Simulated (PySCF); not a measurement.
# ZrO2 (SMILES [O]=[Zr]=[O]) at M06-L/def2-TZVP (core potential)

What is the vertical singlet–triplet gap of ZrO2 at M06-L/def2-TZVP (core potential)? Input form: a Python script.

The results are computed with PySCF 2.14.0.

1 further run of the same task is left out (set aside as unsound or not needed). Runs told in other sessions of the task aren't counted.

### Step 1. The molecule

ZrO2: 3 atoms, total charge 0, spin state singlet. As SMILES, `[O]=[Zr]=[O]`. Geometry: relaxed at PBE0-D4/def2-TZVP.

Bond lengths: O1–Zr2 1.761 Å, Zr2–O3 1.761 Å. Angles: O1–Zr2–O3 107.9°.

### Step 2. The energy at M06-L/def2-TZVP (core potential)

Input file run.py:

```python
# [O]=[Zr]=[O]
from pyscf import gto, dft

mol = gto.M(
    atom='O 0.654500 1.252500 0.388400; Zr 0.348500 -0.481700 0.351800; O -1.003000 -0.770800 -0.740100',
    max_memory=1860,
    spin=0,
    charge=0,
    basis='def2-tzvp',
    ecp={'Zr': 'def2-svp'},
    verbose=4,
)

calc0 = dft.RKS(mol, xc='m06-l')
calc0.grids.level = 5
calc0.conv_tol = 1e-10
calc0.kernel()
if not calc0.converged:
    calc0 = calc0.newton().run(calc0.mo_coeff, calc0.mo_occ)

e_final = calc0.e_tot
print('E(%s) = %.9f' % ('M06-L', e_final))
```

Run with:

```sh
$ OMP_NUM_THREADS=1 python run.py
```

Output:

```text
PySCF version 2.14.0

[INPUT] num. atoms = 3
[INPUT] num. electrons = 28
[INPUT] charge = 0
[INPUT] spin (= nelec alpha-beta = 2S) = 0
[INPUT] symmetry False subgroup None
[INPUT] Mole.unit = angstrom
[INPUT] Symbol           X                Y                Z      unit          X                Y                Z       unit  Magmom
[INPUT]  1 O      0.654500000000   1.252500000000   0.388400000000 AA    1.236825748528   2.366881971018   0.733969626781 Bohr   0.0
[INPUT]  2 Zr     0.348500000000  -0.481700000000   0.351800000000 AA    0.658569554411  -0.910281074203   0.664805650622 Bohr   0.0
[INPUT]  3 O     -1.003000000000  -0.770800000000  -0.740100000000 AA   -1.895395302939  -1.456600896815  -1.398586304791 Bohr   0.0

nuclear repulsion = 69.5728277346519
number of shells = 36
number of NR pGTOs = 152
number of NR cGTOs = 102
basis = def2-tzvp
ecp = {'Zr': 'def2-svp'}

[... 59 lines left out ...]
converged SCF energy = -197.604150810312
E(M06-L) = -197.604150810
```

Wall time 25 s (1 thread of Arm Neoverse V2, shared host); peak memory 0.54 GiB.

### Step 3. The triplet

Input file calc.py:

```python
from pyscf import gto, dft

mol = gto.M(
    atom='''
O      1.236826     2.366882     0.733970
Zr     0.658570    -0.910281     0.664806
O     -1.895395    -1.456601    -1.398586
''',
    unit='bohr',
    basis='def2-tzvp',
    spin=2,
    verbose=3,
    charge=0,
    max_memory=1860,
    ecp={'Zr': 'def2-svp'},
)

calc0 = dft.UKS(mol, xc='m06-l')
calc0.conv_tol = 1e-10
calc0.grids.level = 5
calc0.kernel()
if not calc0.converged:
    calc0 = calc0.newton().run(calc0.mo_coeff, calc0.mo_occ)

e_tot = calc0.e_tot
print(f'total energy: {e_tot:.8f} hartree')
```

Run with:

```sh
$ OMP_NUM_THREADS=1 python calc.py
```

Output:

```text
WARN: HOMO -0.448549118033021 >= LUMO -0.632484230513501

WARN: HOMO -0.0328133228948282 >= LUMO -0.0651452292948669

WARN: HOMO -0.127027834287045 >= LUMO -0.214418743928572

WARN: HOMO -0.128809780875411 >= LUMO -0.257585809973673

WARN: HOMO -0.156303384668345 >= LUMO -0.236724288545389

WARN: HOMO -0.151910591624478 >= LUMO -0.229815549952356

WARN: HOMO -0.151515013251554 >= LUMO -0.229503831422402

WARN: HOMO -0.150880074803389 >= LUMO -0.229190986941848

WARN: HOMO -0.150737510683577 >= LUMO -0.228985307256469

WARN: HOMO -0.150690240263959 >= LUMO -0.228945986362174

WARN: HOMO -0.150690195039481 >= LUMO -0.228934983775222

WARN: HOMO -0.150698048516578 >= LUMO -0.228951714310384

WARN: HOMO -0.150694146249965 >= LUMO -0.22894923315636

WARN: HOMO -0.150696212446476 >= LUMO -0.228947947068765

WARN: HOMO -0.150695610318191 >= LUMO -0.228948597894387

WARN: HOMO -0.15069565687255 >= LUMO -0.228948678099236

converged SCF energy = -197.521579833511  <S^2> = 2.0192578  2S+1 = 3.0128112
total energy: -197.52157983 hartree
```

It took 55 s on 1 thread of Arm Neoverse V2, shared host; peak memory 0.57 GiB.

### Step 4. Summary of results

At M06-L/def2-TZVP (core potential):

```
                                        quantity          value
                           singlet: total energy  -197.60415 Eh
                          singlet: dipole moment         7.87 D
                            singlet: HOMO energy       -5.32 eV
                            singlet: LUMO energy       -2.59 eV
                          singlet: HOMO–LUMO gap        2.73 eV
                           triplet: total energy  -197.52158 Eh
                          triplet: dipole moment         3.40 D
     triplet: HOMO energy (highest over α and β)       -4.10 eV
                                   triplet: ⟨S²⟩          2.019
vertical energy of the triplet above the singlet       2.247 eV
```

**Reading.** At this shape the triplet lies 2.25 eV (52 kcal/mol) above the singlet. Mulliken charges (singlet) run from -0.69 on O1 to +1.38 on Zr2.
